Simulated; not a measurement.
# Al2GaSb3: properties of a relaxed candidate, part 2 of 3

Aim: for this structure of Al2GaSb3, get its elastic tensor, get the carriers' masses and see how the gap depends on the level of theory.

DFT PBE, scalar-relativistic, plane waves, PAW. The steps go on from the part before.

### 3 Band edges anywhere in the zone

input.yaml reads:

```yaml
crystal:
  lattice:
    - [4.3860672974, 2.89e-08, 0.0]
    - [-2.1930336737, 3.7984456878, 0.0]
    - [0.0, 0.0, 21.6732778]
  atoms:
    - { symbol: Al, position: [0.6666666667, 0.3333333333, 0.166545] }
    - { symbol: Al, position: [0.6666666667, 0.3333333333, 0.83342] }
    - { symbol: Al, position: [0.3333333333, 0.6666666667, 0.33342] }
    - { symbol: Al, position: [0.3333333333, 0.6666666667, 0.666545] }
    - { symbol: Ga, position: [0.6666666667, 0.3333333333, 0.500359] }
    - { symbol: Ga, position: [0.3333333333, 0.6666666667, 0.000359] }
    - { symbol: Sb, position: [0.6666666667, 0.3333333333, 0.291432] }
    - { symbol: Sb, position: [0.6666666667, 0.3333333333, 0.624825] }
    - { symbol: Sb, position: [0.6666666667, 0.3333333333, 0.958319] }
    - { symbol: Sb, position: [0.3333333333, 0.6666666667, 0.124825] }
    - { symbol: Sb, position: [0.3333333333, 0.6666666667, 0.458319] }
    - { symbol: Sb, position: [0.3333333333, 0.6666666667, 0.791432] }
basis:
  ecutwfc: 420
kpoints:
  mp_grid: { grid: [12, 12, 2] }
  band_path: { path: [VBM, CBM], npoints: 2 }
hamiltonian:
  xc: pbe
scf:
  occupations: { method: gaussian, width: 0.02 }
output:
  forces: false
  stress: false
  eigenvalues: true
checkpoint:
  read: start.run
  write: ck
  compress: false
  write_wavefunctions: false
  write_every: 100000
```

Run with:

```sh
$ dft run input.yaml --threads 4 --pin off --max-ram 8192MiB --backend cpu --events-out ev --progress --plain --runs-dir out
```

The log of the run (excerpt; [...] marks lines left out):

```text
[...]
SCF converged after 3 iterations
Free energy (F): -48624.905742 eV
[...]
E sigma→0 (E₀):  -48624.905742 eV
Fermi energy:    6.493888 eV
[...]
--- Band table (eV; the first three rows and the last of 38) ---
[...]
```

It took 20 s on 4 threads of AMD EPYC 9R45 (Zen 5), shared host; peak memory 1.3 GiB.

start.run is the saved state of the run that this one goes on from.

### 4 Levels beside the edges

input.yaml: that of step 3 with these lines changed.

```diff
@@ -22,3 +22,2 @@
   mp_grid: { grid: [12, 12, 2] }
-  band_path: { path: [VBM, CBM], npoints: 2 }
 hamiltonian:
@@ -31,2 +30,35 @@
   eigenvalues: true
+  eigenstates:
+    kpoints:
+      - [0.0, 0.0, 0.0]
+      - [0.013961286, -0.006980643, 0.0]
+      - [-0.013961286, 0.006980643, 0.0]
+      - [0.0, 0.012090828, 0.0]
+      - [0.0, -0.012090828, 0.0]
+      - [0.0, 0.0, 0.068988186]
+      - [0.0, 0.0, -0.068988186]
+      - [0.00987212, 0.003613447, 0.0]
+      - [-0.00987212, -0.003613447, 0.0]
+      - [0.00987212, -0.00493606, 0.048782014]
+      - [-0.00987212, 0.00493606, -0.048782014]
+      - [0.0, 0.008549507, 0.048782014]
+      - [0.0, -0.008549507, -0.048782014]
+      - [0.008060552, 0.002950367, 0.039830348]
+      - [-0.008060552, -0.002950367, -0.039830348]
+      - [0.0, 0.0, 0.0]
+      - [0.013961286, -0.006980643, 0.0]
+      - [-0.013961286, 0.006980643, 0.0]
+      - [0.0, 0.012090828, 0.0]
+      - [0.0, -0.012090828, 0.0]
+      - [0.0, 0.0, 0.068988186]
+      - [0.0, 0.0, -0.068988186]
+      - [0.00987212, 0.003613447, 0.0]
+      - [-0.00987212, -0.003613447, 0.0]
+      - [0.00987212, -0.00493606, 0.048782014]
+      - [-0.00987212, 0.00493606, -0.048782014]
+      - [0.0, 0.008549507, 0.048782014]
+      - [0.0, -0.008549507, -0.048782014]
+      - [0.008060552, 0.002950367, 0.039830348]
+      - [-0.008060552, -0.002950367, -0.039830348]
+    e_range: [-1.822776, 1.822776]
 checkpoint:
```

Run with:

```sh
$ dft run input.yaml --threads 4 --pin off --max-ram 8192MiB --backend cpu --events-out ev --progress --plain --runs-dir out
```

The log of the run (excerpt; [...] marks lines left out):

```text
Warning: checkpoint.read: basis.xc_grid differs: saved 2, current 1 (points along each axis for each point of the dense box; where the key is left out runs that use forces, runs that use the stress, dielectric runs by a finite field, finite-displacement phonons, runs of [...]
Warning: RAYON_NUM_THREADS=4 ignored (pool sized by the plan → 4); use --threads N
[...]
[... 3 set-up lines as earlier in the session ...]
[...]
[... 2 set-up lines as earlier in the session ...]
k-points: 38 of 288
[...]
SCF iter   1: F=—  HF=-48624.905657 eV  |F-HF|=—  |Δ(HF+E_count)|=         —  Δρ=3.18e-6  dr2=9.24e-8  ethr=3.44e-7  ⟨swp⟩=3.4  Hψ=19736  notcnv=0
[...]
SCF iter   3: F=-48624.905742 eV  HF=-48624.905742 eV  |F-HF|=5.60e-9  |Δ(HF+E_count)|=   1.14e-8  Δρ=8.45e-7  dr2=2.57e-9  ethr=7.21e-12  ⟨swp⟩=1.0  Hψ=8406  notcnv=0
[...]
NSCF: frozen V_eff on 30 k-points
SCF converged after 3 iterations
Free energy (F): -48624.905742 eV
[...]
E sigma→0 (E₀):  -48624.905742 eV
Fermi energy:    6.493888 eV
[...]
--- Band table (eV; the first three rows and the last of 38) ---
[...]
```

It took 15 s on 4 threads of AMD EPYC 9R45 (Zen 5), shared host; peak memory 1.3 GiB.

The search puts the valence top at k = (0.000, 0.000, 0.000) and the conduction bottom at (0.000, 0.000, 0.000), 0.32 eV apart.

Effective masses from the curvature, by central differences over 0.02 1/Å, in electron masses along Cartesian directions (n/a: flat, of the wrong sign, or not an extremum):

| carrier | band | x | y | z | [110] | [101] | [011] | [111] |
| --- | --- | --- | --- | --- | --- | --- | --- | --- |
| hole | 64 | 0.81 | 0.81 | 0.80 | 0.81 | 0.80 | 0.80 | 0.81 |
| hole | 63 | 0.04 | 0.04 | 0.80 | 0.04 | 0.08 | 0.08 | 0.06 |
| electron | 65 | 0.04 | 0.04 | 0.06 | 0.04 | 0.05 | 0.05 | 0.04 |

Spin-orbit coupling is left out. With atoms this heavy it can split or remix the bands at the edges, so these masses can change.

[end of part 2 of 3]
